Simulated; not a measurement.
**Bi2Br3: one candidate structure**

Where does Bi2Br3 go from the start given, Ni3S2 type (R32, No. 155)?

Computed with an electronic-structure code (DFT PBE, scalar-relativistic, plane waves, PAW, unless a step's input says otherwise).

### 1 The starting structure

Symmetry: R32, No. 155, trigonal system. Conventional cell: a = 7.336 Å, b = 7.336 Å, c = 9.112 Å, α = 90.00°, β = 90.00°, γ = 120.00°. Bi (site symmetry 3) has 6 Br at 2.88 to 2.93 Å as nearest neighbours. Br (site symmetry 2) has 4 Bi at 2.88 to 2.93 Å as nearest neighbours.

As a file:

```xyz
5
Lattice="3.6680 2.1177 3.0374 -3.6680 2.1177 3.0374 0.0000 -4.2354 3.0374" Properties=species:S:1:pos:R:3 pbc="T T T"
Bi    0.0000    0.0000    2.2972
Bi    0.0000    0.0000    6.8150
Br    0.9357   -1.6207    4.5561
Br    0.9357    1.6207    4.5561
Br   -1.8714    0.0000    4.5561
```

### 2 A first look at the start

input.yaml reads:

```yaml
crystal:
  lattice:
    - [3.6679594601, 2.1176973817, 3.0373958425]
    - [-3.6679594601, 2.1176973817, 3.0373958425]
    - [0.0, -4.2353947633, 3.0373958425]
  atoms:
    - { symbol: Bi, position: [0.2521, 0.2521, 0.2521] }
    - { symbol: Bi, position: [0.7479, 0.7479, 0.7479] }
    - { symbol: Br, position: [0.5, 0.2449, 0.7551] }
    - { symbol: Br, position: [0.7551, 0.5, 0.2449] }
    - { symbol: Br, position: [0.2449, 0.7551, 0.5] }
basis:
  ecutwfc: 420
kpoints:
  mp_grid: { grid: [6, 6, 6] }
hamiltonian:
  xc: pbe
scf:
  occupations: { method: gaussian, width: 0.1 }
  lower_state_search: "off"
output:
  forces: true
  stress: true
  eigenvalues: true
```

Run with:

```
$ dft run input.yaml --threads 1 --pin off --max-ram 2560MiB --backend cpu --events-out ev --progress --plain --runs-dir out
```

Log, shortened:

```text
Warning: RAYON_NUM_THREADS=1 ignored (pool sized by the plan → 1); use --threads N
[...]
Pseudopotentials: kind: paw
Pseudopotential: Bi, paw, valence charge 15, recommended cutoff 420 eV (normal), Bi.paw
Pseudopotential: Br, paw, valence charge 7, recommended cutoff 420 eV (normal), Br.paw
Functional definition: PBE
[...]
Crystal: 5 atoms, lattice volume = 141.560 Å³
Basis set: ecut = 420 eV, 2801 PW (Γ), exchange–correlation on 72×72×72 points (8 copies of the dense FFT grid, shifted against one another)
Bands: 31, of which v1, the nominal top of the filled ones, is band 26 counted from 1 (25 counted from 0)
Symmetry: 6 space group operations
Space group: R32 (ITA 155), of the structure as read, at distance tolerance 5.2e-5 Å
k-points: 32 of 216 (time reversal used)
[...]
SCF iter   1: F=—  HF=-33140.725149 eV  |F-HF|=—  |Δ(HF+E_count)|=         —  Δρ=2.24e-3  dr2=1.39e-2  ethr=1.77e-3  ⟨swp⟩=8.5  Hψ=4959  notcnv=0
[...]
SCF iter   7: F=-33140.723473 eV  HF=-33140.723473 eV  |F-HF|=3.03e-8  |Δ(HF+E_count)|=   5.99e-7  Δρ=6.15e-6  dr2=7.34e-8  ethr=1.96e-10  ⟨swp⟩=8.7  Hψ=4989  notcnv=0
[...]
SCF converged after 7 iterations
Free energy (F): -33140.723473 eV
[...]
E sigma→0 (E₀):  -33140.714133 eV
Entropy (-TS):   -0.018680 eV (-3.736 meV/atom)
Fermi energy:    9.423330 eV
[...]
--- Forces (eV/Å), atoms counted from 1 ---
  atom   1  Bi     0.00000000    -0.00000000    -1.18449826
  atom   2  Bi     0.00000000     0.00000000     1.18449826
  atom   3  Br     0.25907498    -0.44873103     0.00000000
  atom   4  Br     0.25907498     0.44873103    -0.00000000
  atom   5  Br    -0.51814996     0.00000000     0.00000000
[...]
--- Stress (GPa, compression-positive) ---
       13.901306      -0.000000      -0.000000
       -0.000000      13.901306       0.000000
       -0.000000       0.000000      15.220029
  P = ⅓ Tr σ = 14.3409 GPa (143.409 kbar)
--- Band table (eV; the first three rows and the last of 32) ---
[...]
```

Run time: 14 s. Hardware: 1 thread of Arm Neoverse V1, shared host; peak memory 0.38 GiB.

Read-out: pressure 14.3 GPa, largest force 1.18 eV/Å, gap on this mesh none (metal). Stress or forces are large, so a loose relaxation on a coarse mesh comes first.

### 3 Coarse relaxation

input.yaml, as its differences from that of step 2:

```diff
@@ -14,3 +14,3 @@
 kpoints:
-  mp_grid: { grid: [6, 6, 6] }
+  mp_grid: { grid: [3, 3, 3] }
 hamiltonian:
@@ -24 +24,6 @@
   eigenvalues: true
+relax:
+  adjacent_minimum: "off"
+  f_tol: 0.04
+  max_steps: 70
+  cell: { stress_tol: 0.4 }
```

Run with:

```
$ dft run input.yaml --threads 1 --pin off --max-ram 2560MiB --backend cpu --events-out ev --progress --plain --runs-dir out
```

Log:

```text
Warning: RAYON_NUM_THREADS=1 ignored (pool sized by the plan → 1); use --threads N
Engine: dft, aarch64-unknown-linux-gnu
[... 4 set-up lines as earlier in the session ...]
  parameter kappa = 0.804
  parameter beta = 0.06672455060314922
  exchange = pbe_x(kappa = kappa, mu = beta*pi^2/3)
  correlation = pbe_c(beta = beta)
Crystal: 5 atoms, lattice volume = 141.560 Å³
Basis set: ecut = 420 eV, 2801 PW (Γ), exchange–correlation on 72×72×72 points (8 copies of the dense FFT grid, shifted against one another)
Bands: 31, of which v1, the nominal top of the filled ones, is band 26 counted from 1 (25 counted from 0)
[... 2 set-up lines as earlier in the session ...]
k-points: 6 of 27 (time reversal used)
Non-local potential: Bi, projectors of the file, l = 0: 2, l = 1: 2, l = 2: 2, l = 3: 2
Non-local potential: Br, projectors of the file, l = 0: 2, l = 1: 2, l = 2: 2
PAW form: soft (Blöchl's): semilocal exchange-correlation on the pseudo side does not see the compensation charge
PAW one-centre angular grid: Bi, 590 points (default); XC on 64 Gauss nodes
PAW one-centre angular grid: Br, 110 points (default); XC on 64 Gauss nodes
Initial density: superposition of atomic densities (neutral atoms: chi_scale 0, normalization atom), corrected by the library's trained network
Initial wavefunctions: pseudopotential atomic-orbital guess
Functional: x = pbe(κ = 0.804, μ = 0.2195149727645171), c = pbe(β = 0.06672455060314922)
SCF iter   1: F=—  HF=-33140.771173 eV  |F-HF|=—  |Δ(HF+E_count)|=         —  Δρ=2.45e-3  dr2=1.86e-2  ethr=1.77e-3  ⟨swp⟩=8.2  Hψ=922  notcnv=0
preconditioner: auto → LDOS  [metal: Δε(μ)=0.039 eV  Ē_g=7.236 eV  σ=0.100 eV  W_gap=0.21  n_scr=26 (ndim 8)  ℏωp=15.6 eV  f_vac=0.016  D(μ)=5.69/eV (n_scr^D=44)  β→1.0]
SCF iter   2: F=—  HF=-33140.768001 eV  |F-HF|=—  |Δ(HF+E_count)|=   3.17e-3  Δρ=1.46e-3  dr2=3.92e-3  ethr=3.64e-5  ⟨swp⟩=2.0  Hψ=387  notcnv=0
SCF iter   3: F=—  HF=-33140.767993 eV  |F-HF|=—  |Δ(HF+E_count)|=   7.87e-6  Δρ=8.21e-4  dr2=2.43e-3  ethr=7.69e-6  ⟨swp⟩=2.0  Hψ=339  notcnv=0
SCF iter   4: F=—  HF=-33140.767343 eV  |F-HF|=—  |Δ(HF+E_count)|=   6.50e-4  Δρ=2.78e-4  dr2=1.57e-4  ethr=4.76e-6  ⟨swp⟩=2.0  Hψ=309  notcnv=0
SCF iter   5: F=—  HF=-33140.767384 eV  |F-HF|=—  |Δ(HF+E_count)|=   4.19e-5  Δρ=1.39e-4  dr2=3.81e-5  ethr=3.08e-7  ⟨swp⟩=2.0  Hψ=341  notcnv=0
SCF iter   6: F=—  HF=-33140.767308 eV  |F-HF|=—  |Δ(HF+E_count)|=   7.69e-5  Δρ=3.65e-5  dr2=1.74e-6  ethr=7.47e-8  ⟨swp⟩=2.0  Hψ=338  notcnv=0
SCF iter   7: F=—  HF=-33140.767311 eV  |F-HF|=—  |Δ(HF+E_count)|=   3.38e-6  Δρ=1.05e-5  dr2=1.66e-7  ethr=3.41e-9  ⟨swp⟩=2.0  Hψ=321  notcnv=0
SCF iter   8: F=-33140.767311 eV  HF=-33140.767311 eV  |F-HF|=2.88e-8  |Δ(HF+E_count)|=   3.09e-7  Δρ=3.91e-6  dr2=2.00e-8  ethr=1.96e-10  ⟨swp⟩=7.0  Hψ=874  notcnv=0
SCF 1 converged in 8 iterations: F = -33140.767311 eV  dr2 = 2.00e-8
relax step   1: F+E_penalty+E_count = -33140.76731132 eV  Δ(F+E_penalty+E_count) = +0.000e0 eV  max|allowed force component| = 1.172e0 eV/Å  Δτ_max = 0.0000 Å  P = +14.135 GPa  Ω = 141.560 Å³  (8 SCF iters, dr2 threshold 1.00e-7 eV, accepted)
Crystal: 5 atoms, lattice volume = 163.437 Å³
Basis set: ecut = 420 eV, 3179 PW (Γ), exchange–correlation on 72×72×72 points (8 copies of the dense FFT grid, shifted against one another)
Initial density: handed on by an earlier stage of this run
Initial wavefunctions: those handed on with the density
iter 1 solved again at ethr=3.37e-4 eV; its pass at ethr=3.10e-3 eV (dr2=1.72e-1 eV) is discarded
SCF iter   1: F=—  HF=-33142.147393 eV  |F-HF|=—  |Δ(HF+E_count)|=         —  Δρ=6.50e-3  dr2=1.66e-1  ethr=3.37e-4  ⟨swp⟩=1.0  Hψ=1197  notcnv=0
preconditioner: auto → LDOS  [metal: Δε(μ)=0.059 eV  Ē_g=6.636 eV  σ=0.100 eV  W_gap=0.31  n_scr=26 (ndim 8)  ℏωp=14.5 eV  f_vac=0.038  D(μ)=9.49/eV (n_scr^D=86)  β→1.0]
SCF iter   2: F=—  HF=-33142.091745 eV  |F-HF|=—  |Δ(HF+E_count)|=   5.56e-2  Δρ=3.85e-3  dr2=4.63e-2  ethr=3.25e-4  ⟨swp⟩=2.0  Hψ=336  notcnv=0
SCF iter   3: F=—  HF=-33142.098265 eV  |F-HF|=—  |Δ(HF+E_count)|=   6.52e-3  Δρ=2.48e-3  dr2=2.22e-2  ethr=9.08e-5  ⟨swp⟩=2.0  Hψ=372  notcnv=0
SCF iter   4: F=—  HF=-33142.094159 eV  |F-HF|=—  |Δ(HF+E_count)|=   4.11e-3  Δρ=1.04e-3  dr2=3.37e-3  ethr=4.35e-5  ⟨swp⟩=2.0  Hψ=340  notcnv=0
SCF iter   5: F=—  HF=-33142.093865 eV  |F-HF|=—  |Δ(HF+E_count)|=   2.94e-4  Δρ=2.93e-4  dr2=1.94e-4  ethr=6.62e-6  ⟨swp⟩=2.0  Hψ=317  notcnv=0
SCF iter   6: F=—  HF=-33142.093955 eV  |F-HF|=—  |Δ(HF+E_count)|=   9.01e-5  Δρ=1.15e-4  dr2=4.00e-5  ethr=3.80e-7  ⟨swp⟩=2.0  Hψ=319  notcnv=0
SCF iter   7: F=—  HF=-33142.093974 eV  |F-HF|=—  |Δ(HF+E_count)|=   1.93e-5  Δρ=5.11e-5  dr2=4.64e-6  ethr=7.84e-8  ⟨swp⟩=3.0  Hψ=373  notcnv=0
SCF iter   8: F=-33142.093987 eV  HF=-33142.093986 eV  |F-HF|=6.51e-7  |Δ(HF+E_count)|=   1.18e-5  Δρ=1.40e-5  dr2=4.07e-7  ethr=9.80e-10  ⟨swp⟩=5.8  Hψ=944  notcnv=0
SCF 2 converged in 8 iterations: F = -33142.093987 eV  dr2 = 4.07e-7
relax step   2: F+E_penalty+E_count = -33142.09398672 eV  Δ(F+E_penalty+E_count) = -1.327e0 eV  max|allowed force component| = 6.173e-1 eV/Å  Δτ_max = 0.0978 Å  P = +4.135 GPa  Ω = 163.437 Å³  energy of the carried Pulay correction = -3.220e-3 eV  (8 SCF iters, dr2 threshold 5.00e-7 eV, accepted)
Crystal: 5 atoms, lattice volume = 173.985 Å³
Basis set: ecut = 420 eV, 3407 PW (Γ), exchange–correlation on 72×72×72 points (8 copies of the dense FFT grid, shifted against one another)
iter 1 solved again at ethr=2.77e-4 eV; its pass at ethr=3.10e-3 eV (dr2=1.41e-1 eV) is discarded
SCF iter   1: F=—  HF=-33142.545389 eV  |F-HF|=—  |Δ(HF+E_count)|=         —  Δρ=6.34e-3  dr2=1.40e-1  ethr=2.77e-4  ⟨swp⟩=1.7  Hψ=1012  notcnv=0
preconditioner: auto → LDOS  [metal: Δε(μ)=0.058 eV  Ē_g=6.329 eV  σ=0.100 eV  W_gap=0.31  n_scr=26 (ndim 8)  ℏωp=14.1 eV  f_vac=0.045  D(μ)=5.19/eV (n_scr^D=32)  β→1.0]
SCF iter   2: F=—  HF=-33142.507145 eV  |F-HF|=—  |Δ(HF+E_count)|=   3.82e-2  Δρ=4.03e-3  dr2=3.59e-2  ethr=2.74e-4  ⟨swp⟩=3.0  Hψ=380  notcnv=0
SCF iter   3: F=—  HF=-33142.505288 eV  |F-HF|=—  |Δ(HF+E_count)|=   1.86e-3  Δρ=1.42e-3  dr2=6.33e-3  ethr=7.04e-5  ⟨swp⟩=2.0  Hψ=369  notcnv=0
SCF iter   4: F=—  HF=-33142.504866 eV  |F-HF|=—  |Δ(HF+E_count)|=   4.22e-4  Δρ=4.56e-4  dr2=8.16e-4  ethr=1.24e-5  ⟨swp⟩=2.0  Hψ=315  notcnv=0
SCF iter   5: F=—  HF=-33142.504947 eV  |F-HF|=—  |Δ(HF+E_count)|=   8.12e-5  Δρ=1.12e-4  dr2=2.88e-5  ethr=1.60e-6  ⟨swp⟩=2.0  Hψ=261  notcnv=0
SCF iter   6: F=—  HF=-33142.505195 eV  |F-HF|=—  |Δ(HF+E_count)|=   2.48e-4  Δρ=3.23e-5  dr2=2.00e-6  ethr=5.64e-8  ⟨swp⟩=2.0  Hψ=262  notcnv=0
SCF iter   7: F=-33142.505197 eV  HF=-33142.505197 eV  |F-HF|=5.03e-8  |Δ(HF+E_count)|=   2.20e-6  Δρ=6.53e-6  dr2=1.28e-7  ethr=9.80e-10  ⟨swp⟩=7.5  Hψ=953  notcnv=0
SCF 3 converged in 7 iterations: F = -33142.505197 eV  dr2 = 1.28e-7
relax step   3: F+E_penalty+E_count = -33142.50519732 eV  Δ(F+E_penalty+E_count) = -4.112e-1 eV  max|allowed force component| = 9.268e-1 eV/Å  Δτ_max = 0.1640 Å  P = +0.666 GPa  Ω = 173.985 Å³  energy of the carried Pulay correction = -4.614e-3 eV  (7 SCF iters, dr2 threshold 5.00e-7 eV, accepted)
[... from here on, the SCF cycles and remarks between the steps are left out ...]
relax step   4: F+E_penalty+E_count = -33142.95144426 eV  Δ(F+E_penalty+E_count) = -4.462e-1 eV  max|allowed force component| = 1.229e0 eV/Å  Δτ_max = 0.1952 Å  P = -0.690 GPa  Ω = 177.809 Å³  energy of the carried Pulay correction = -5.097e-3 eV  (7 SCF iters, dr2 threshold 5.00e-7 eV, accepted)
relax step   5: F+E_penalty+E_count = -33143.46421378 eV  Δ(F+E_penalty+E_count) = -5.128e-1 eV  max|allowed force component| = 1.185e0 eV/Å  Δτ_max = 0.1951 Å  P = -1.065 GPa  Ω = 179.059 Å³  energy of the carried Pulay correction = -5.252e-3 eV  (6 SCF iters, dr2 threshold 5.00e-7 eV, accepted)
relax step   6: F+E_penalty+E_count = -33143.83771767 eV  Δ(F+E_penalty+E_count) = -3.735e-1 eV  max|allowed force component| = 2.232e-1 eV/Å  Δτ_max = 0.1964 Å  P = +0.220 GPa  Ω = 177.868 Å³  energy of the carried Pulay correction = -5.104e-3 eV  (6 SCF iters, dr2 threshold 5.00e-7 eV, accepted)
relax step   7: F+E_penalty+E_count = -33143.98104374 eV  Δ(F+E_penalty+E_count) = -1.433e-1 eV  max|allowed force component| = 1.001e-1 eV/Å  Δτ_max = 0.0633 Å  P = +0.638 GPa  Ω = 181.410 Å³  energy of the carried Pulay correction = -5.541e-3 eV  (6 SCF iters, dr2 threshold 5.00e-7 eV, accepted)
relax step   8: F+E_penalty+E_count = -33144.04980893 eV  Δ(F+E_penalty+E_count) = -6.877e-2 eV  max|allowed force component| = 7.943e-2 eV/Å  Δτ_max = 0.0572 Å  P = +0.188 GPa  Ω = 189.568 Å³  energy of the carried Pulay correction = -6.513e-3 eV  (6 SCF iters, dr2 threshold 5.00e-7 eV, accepted)
relax step   9: F+E_penalty+E_count = -33144.05705407 eV  Δ(F+E_penalty+E_count) = -7.245e-3 eV  max|allowed force component| = 2.288e-2 eV/Å  Δτ_max = 0.0225 Å  P = +0.151 GPa  Ω = 192.744 Å³  energy of the carried Pulay correction = -6.879e-3 eV  (5 SCF iters, dr2 threshold 4.06e-7 eV, accepted)
relax step  10: F+E_penalty+E_count = -33144.09909865 eV  Δ(F+E_penalty+E_count) = -4.204e-2 eV  max|allowed force component| = 2.403e-2 eV/Å  Δτ_max = 0.0000 Å  P = +0.560 GPa  Ω = 192.744 Å³  stress off target by 8.58e-1 GPa  SCF on the basis re-selected at this cell (its energy is not comparable with the rows above)  (7 SCF iters)
relax step  11: F+E_penalty+E_count = -33144.12599949 eV  Δ(F+E_penalty+E_count) = -2.690e-2 eV  max|allowed force component| = 5.002e-2 eV/Å  Δτ_max = 0.0394 Å  P = +0.091 GPa  Ω = 202.344 Å³  energy of the carried Pulay correction = -1.029e-3 eV  (6 SCF iters, dr2 threshold 5.00e-7 eV, accepted)
relax step  12: F+E_penalty+E_count = -33144.13454031 eV  Δ(F+E_penalty+E_count) = -8.541e-3 eV  max|allowed force component| = 5.568e-2 eV/Å  Δτ_max = 0.0459 Å  P = +0.044 GPa  Ω = 209.551 Å³  energy of the carried Pulay correction = -1.840e-3 eV  (6 SCF iters, dr2 threshold 4.13e-7 eV, accepted)
relax step  13: F+E_penalty+E_count = -33144.13511925 eV  Δ(F+E_penalty+E_count) = -5.789e-4 eV  max|allowed force component| = 1.854e-2 eV/Å  Δτ_max = 0.0191 Å  P = +0.018 GPa  Ω = 212.487 Å³  energy of the carried Pulay correction = -2.178e-3 eV  (5 SCF iters, dr2 threshold 1.94e-7 eV, accepted)
Basis set: ecut = 420 eV, 4159 PW (Γ), exchange–correlation on 90×90×90 points (8 copies of the dense FFT grid, shifted against one another)
iter 1 solved again at ethr=2.45e-7 eV; its pass at ethr=3.10e-3 eV (dr2=1.25e-4 eV) is discarded
SCF iter   1: F=—  HF=-33144.122856 eV  |F-HF|=—  |Δ(HF+E_count)|=         —  Δρ=3.91e-4  dr2=1.00e-5  ethr=2.45e-7  ⟨swp⟩=4.0  Hψ=1502  notcnv=0
preconditioner: auto → LDOS  [insulator: Δε(μ)=0.255 eV  Ē_g=6.461 eV  σ=0.100 eV  W_gap=0.78  n_scr=32 (ndim 8)  ℏωp=12.7 eV  f_vac=0.131  D(μ)=2.30/eV (n_scr^D=6)  ε∞_Penn≈4.9  β→1.0]
SCF iter   2: F=—  HF=-33144.136825 eV  |F-HF|=—  |Δ(HF+E_count)|=   1.40e-2  Δρ=2.20e-5  dr2=1.96e-6  ethr=1.97e-8  ⟨swp⟩=2.5  Hψ=347  notcnv=0
SCF iter   3: F=—  HF=-33144.136737 eV  |F-HF|=—  |Δ(HF+E_count)|=   8.80e-5  Δρ=8.61e-6  dr2=1.64e-7  ethr=3.85e-9  ⟨swp⟩=2.0  Hψ=315  notcnv=0
SCF iter   4: F=—  HF=-33144.136739 eV  |F-HF|=—  |Δ(HF+E_count)|=   1.76e-6  Δρ=4.05e-6  dr2=5.27e-8  ethr=3.22e-10  ⟨swp⟩=2.0  Hψ=341  notcnv=0
SCF iter   5: F=—  HF=-33144.136739 eV  |F-HF|=—  |Δ(HF+E_count)|=   6.58e-8  Δρ=1.30e-6  dr2=6.54e-9  ethr=1.03e-10  ⟨swp⟩=2.0  Hψ=339  notcnv=0
SCF iter   6: F=-33144.136739 eV  HF=-33144.136739 eV  |F-HF|=5.09e-11  |Δ(HF+E_count)|=  6.69e-10  Δρ=3.15e-7  dr2=4.92e-10  ethr=6.27e-12  ⟨swp⟩=7.0  Hψ=837  notcnv=0
SCF 14 converged in 6 iterations: F = -33144.136739 eV  dr2 = 4.92e-10
relax step  14: F+E_penalty+E_count = -33144.13673919 eV  Δ(F+E_penalty+E_count) = -1.620e-3 eV  max|allowed force component| = 1.843e-2 eV/Å  Δτ_max = 0.0000 Å  P = +0.011 GPa  Ω = 212.487 Å³  stress off target by 1.51e-2 GPa  SCF on the basis re-selected at this cell (its energy is not comparable with the rows above)  (6 SCF iters)
basis re-selected at this cell: Δ(F+E_penalty+E_count) = -1.620e-3 eV, ΔP = -0.007 GPa vs the last step (what re-selecting the basis moved, of the pressure what is left beyond the Pulay correction that the steps carried, after the strain that the cell walked since its last selection, with what the two solves' SCF thresholds leave and, on support functions, any second-order correction that the steps lacked; it is no measure of the basis error at this ecutwfc). The dense FFT grid was sized anew with the basis: this SCF ran on 45×45×45 points, the steps before it on 40×40×40, so part of this shift can come from that change (see relax.cell in the input reference). This SCF's stress stands 1.51e-2 GPa from its target on what of the cell is left free (relax.cell.stress_tol is 4.00e-1 GPa) and its largest allowed force component is 1.84e-2 eV/Å (relax.f_tol is 4.00e-2 eV/Å): within both
SCF converged after 6 iterations
Free energy (F): -33144.136739 eV
Harris-Foulkes:  -33144.136739 eV  (|F-HF|=5.09e-11)
Internal energy: -33144.125233 eV  (E = F + TS)
E sigma→0 (E₀):  -33144.130986 eV
Entropy (-TS):   -0.011506 eV (-2.301 meV/atom)
Fermi energy:    4.256977 eV
--- Per-component energies (eV) ---
  E_band       = -461.856954
  E_kinetic    = 998.062116
  E_local      = -4901.526308  (includes V_loc(G=0)·N_el)
  E_nonlocal   = 1332.134832
  E_hartree    = 1654.976700
  E_xc         = -1092.560576
  E_vxc        = -594.099269  (∫ρ·V_xc dr)
  E_paw        = -28065.556698  (= ΣΔE_a)
  E_vpaw       = -606.381907  (= ΣTr[D̂ρ^β])
  E_aug_tail   = -0.000883  (compensation charges beyond the density's cutoff)
  E_ewald      = -3069.654417
  E_smearing   = -0.011506  (= −TS)
  E_closure    = -0.000000  (closes the sum)
  Σ components = -33144.136739   (vs F -33144.136739, Δ=0.00e0)
--- Forces (eV/Å), atoms counted from 1 ---
  atom   1  Bi     0.00000000     0.00000000     0.01843352
  atom   2  Bi    -0.00000000    -0.00000000    -0.01843352
  atom   3  Br     0.00070041    -0.00121314     0.00000000
  atom   4  Br     0.00070041     0.00121314    -0.00000000
  atom   5  Br    -0.00140081     0.00000000     0.00000000
  max |Σ_I F_I| component: 5.42e-17 eV/Å
--- Stress (GPa, compression-positive) ---
        0.015112       0.000000       0.000000
        0.000000       0.015112      -0.000000
        0.000000      -0.000000       0.002451
  P = ⅓ Tr σ = 0.0109 GPa (0.109 kbar)
--- Band table (eV; the first three rows and the last of 6) ---
  k-point 0: bands = ["-19.5084", "-19.5084", "-19.5008", "-19.5008", "-19.4488", "-19.4036", "-19.4036", "-19.3297", "-19.3297", "-19.2252", "-11.4732", "-10.9985", "-10.9985", "-7.1607", "-6.4904", "-0.6266", "-0.6266", "0.4893", "0.4893", "0.7599", "1.0448", "1.0448", "1.8107", "1.8994", "2.1308", "4.3560", "4.3560", "5.7869", "6.2233", "6.2233", "7.9411"]
  k-point 1: bands = ["-19.5106", "-19.5064", "-19.5027", "-19.4987", "-19.4476", "-19.4037", "-19.4033", "-19.3298", "-19.3296", "-19.2265", "-11.3561", "-11.1198", "-10.9910", "-7.2913", "-6.3707", "-0.5323", "-0.1900", "-0.0405", "0.3163", "0.5779", "1.1842", "1.3107", "1.4901", "1.6474", "2.5436", "4.0027", "4.7443", "5.7354", "5.9992", "6.2007", "8.9215"]
  k-point 2: bands = ["-19.5111", "-19.5062", "-19.5029", "-19.4982", "-19.4465", "-19.4036", "-19.4032", "-19.3298", "-19.3297", "-19.2279", "-11.2949", "-11.1239", "-11.0268", "-7.4507", "-6.2266", "-0.5770", "-0.2604", "-0.0715", "0.3695", "0.4018", "0.9555", "1.2204", "1.7190", "1.8460", "2.6621", "4.3112", "4.7930", "5.6837", "6.0453", "6.1237", "9.0035"]
  k-point 5: bands = ["-19.5100", "-19.5090", "-19.5002", "-19.4992", "-19.4454", "-19.4032", "-19.4032", "-19.3299", "-19.3298", "-19.2294", "-11.1813", "-11.1651", "-11.0785", "-7.5560", "-6.1485", "-0.6348", "-0.4619", "-0.0003", "0.0906", "0.4629", "1.2095", "1.3826", "1.6302", "1.8164", "2.9261", "4.4455", "5.0188", "5.5372", "5.9113", "6.0104", "9.6866"]
--- Relaxed structure (12 steps of the walk, 12 accepted, 2 SCFs on fresh bases) ---
  F+E_penalty+E_count = -33144.13673919 eV   max|allowed force component| = 1.843e-2 eV/Å   (the final SCF, on the basis selected at the relaxed cell)
  cell:  # Å, volume = 212.4865 Å³
    - [4.011108264119951, 2.315814436059306, 3.81251887219316]
    - [-4.011108264119951, 2.315814436059306, 3.81251887219316]
    - [-1.9995310204692002e-17, -4.6316288720558525, 3.812518872231282]
  atoms:
    - { symbol: Bi, position: [0.13547050800000615, 0.13547050800000615, 0.1354705080000061] }
    - { symbol: Bi, position: [0.8645294919999938, 0.864529491999994, 0.8645294919999938] }
    - { symbol: Br, position: [0.5000000000000001, 0.2204806049575132, 0.7795193950424869] }
    - { symbol: Br, position: [0.7795193950424869, 0.4999999999999999, 0.22048060495751293] }
    - { symbol: Br, position: [0.22048060495751293, 0.779519395042487, 0.4999999999999999] }
```

It took 53 s on 1 thread of Arm Neoverse V1, shared host; peak memory 0.39 GiB.

The steps of the relaxation:

| step | E - E(step 1) (eV/cell) | largest force component (eV/Å) | pressure (GPa) | volume (Å³) |
| --- | --- | --- | --- | --- |
| 1 | 0.0000 | 1.1722 | 14.13 | 141.56 |
| 2 | -1.3267 | 0.6173 | 4.14 | 163.44 |
| 3 | -1.7379 | 0.9268 | 0.67 | 173.98 |
| 4 | -2.1841 | 1.2292 | -0.69 | 177.81 |
| 5 | -2.6969 | 1.1847 | -1.06 | 179.06 |
| 6 | -3.0704 | 0.2232 | 0.22 | 177.87 |
| 7 | -3.2137 | 0.1001 | 0.64 | 181.41 |
| 8 | -3.2825 | 0.0794 | 0.19 | 189.57 |
| 9 | -3.2897 | 0.0229 | 0.15 | 192.74 |
| 10 | -3.3318 | 0.0240 | 0.56 | 192.74 |
| 11 | -3.3587 | 0.0500 | 0.09 | 202.34 |
| 12 | -3.3672 | 0.0557 | 0.04 | 209.55 |
| 13 | -3.3678 | 0.0185 | 0.02 | 212.49 |
| 14 | -3.3694 | 0.0184 | 0.01 | 212.49 |

Step 1 is the start. Steps 10, 14 each repeat the geometry before them on a plane-wave basis chosen anew, so the energy can jump there without any move.

Lengths and angles in the start's conventional setting:

|  | before | after | change |
| --- | --- | --- | --- |
| a (Å) | 7.336 | 8.022 | +9.4 % |
| b (Å) | 7.336 | 8.022 | +9.4 % |
| c (Å) | 9.112 | 11.438 | +25.5 % |
| volume (Å³/atom) | 28.31 | 42.50 | +50.1 % |
| shortest distance (Å) | 2.884 | 2.936 | +1.8 % |
| space group (0.01 Å) | R32 | R32 | same |

The run keeps the 6 symmetry operations of the start, so it could not have lowered the symmetry.

[end of part 1 of 2]
